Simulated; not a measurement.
# Hf2NbF: the cost of one run

Program: an electronic-structure code. Level of theory: DFT PBE, scalar-relativistic, plane waves, PAW. These are calculated values, not measurements.

1 further run of the same task is left out (it didn't finish).

## (1) Starting point

It takes space group Cmmm (No. 65, orthorhombic). Conventional cell: a = 5.371 Å, b = 8.737 Å, c = 3.037 Å, α = 90.00°, β = 90.00°, γ = 90.00°. Around Hf (site symmetry m2m) lie 2 F at 2.30 Å. Around Nb (site symmetry mmm) lie 2 F at 2.69 Å and 2 Nb at 3.04 Å and 4 Hf at 3.05 Å. F (site symmetry mmm) has 4 Hf at 2.30 Å and 2 Nb at 2.69 Å as nearest neighbours.

Structure file:

```xyz
4
Lattice="2.6857 -4.3684 0.0000 2.6857 4.3684 0.0000 0.0000 0.0000 3.0372" Properties=species:S:1:pos:R:3 pbc="T T T"
Hf    2.6857   -1.7247    1.5186
Hf    2.6857    1.7247    1.5186
Nb    0.0000    0.0000    0.0000
F     2.6857    0.0000    0.0000
```

The cell was relaxed beforehand at this level, from a database cell with other species swapped in; it needn't be the stable form of this composition. At a tolerance of 0.05 Å it has space group Cmmm (No. 65); it has 17.82 Å³/atom, an uncorrected energy of -0.54 eV/atom over the elements.

## (2) Bands, states and charges

input.yaml

```yaml
crystal:
  lattice:
    - [2.6856784783, -4.3684264868, 0.0]
    - [2.6856784783, 4.3684264868, 0.0]
    - [0.0, 0.0, 3.0372178771]
  atoms:
    - { symbol: Hf, position: [0.6974097341, 0.3025902659, 0.5] }
    - { symbol: Hf, position: [0.3025902659, 0.6974097341, 0.5] }
    - { symbol: Nb, position: [0.0, 0.0, 0.0] }
    - { symbol: F, position: [0.5, 0.5, 0.0] }
basis:
  ecutwfc: 420
kpoints:
  mp_grid: { grid: [10, 10, 16] }
  band_path:
    path:
      - [[0.0, 0.0, 0.0], [-0.5, 0.5, 0.0], [-0.34449264, 0.65550736, 0.0]]
      - [[0.34449264, 0.34449264, 0.0], [0.0, 0.0, 0.0], [0.0, 0.0, 0.5], [0.34449264, 0.34449264, 0.5]]
      - [[-0.34449264, 0.65550736, 0.5], [-0.5, 0.5, 0.5], [-0.5, 0.5, 0.0]]
      - [[0.0, 0.0, 0.0], [0.0, 0.5, 0.0], [0.0, 0.5, 0.5], [0.0, 0.0, 0.5], [-0.5, 0.5, 0.5]]
    npoints: 14
hamiltonian:
  xc: pbe
scf:
  occupations: { method: gaussian, width: 0.1 }
  n_extra_bands: 10
output:
  forces: true
  stress: true
  eigenvalues: true
  populations: true
  dos: { projected: true, de: 0.02, nscf_kmesh: { grid: [12, 12, 20] } }
  bader: true
```

The run is started by

```sh
$ dft run input.yaml --threads 1 --pin off --max-ram 2560MiB --backend cpu --events-out ev --progress --plain --runs-dir out
```

**Question.** How long does this run take on 1 thread of Arm Neoverse V1, shared host, and how much memory does it need?

About 2.6 min, with a peak of 1.2 GiB.
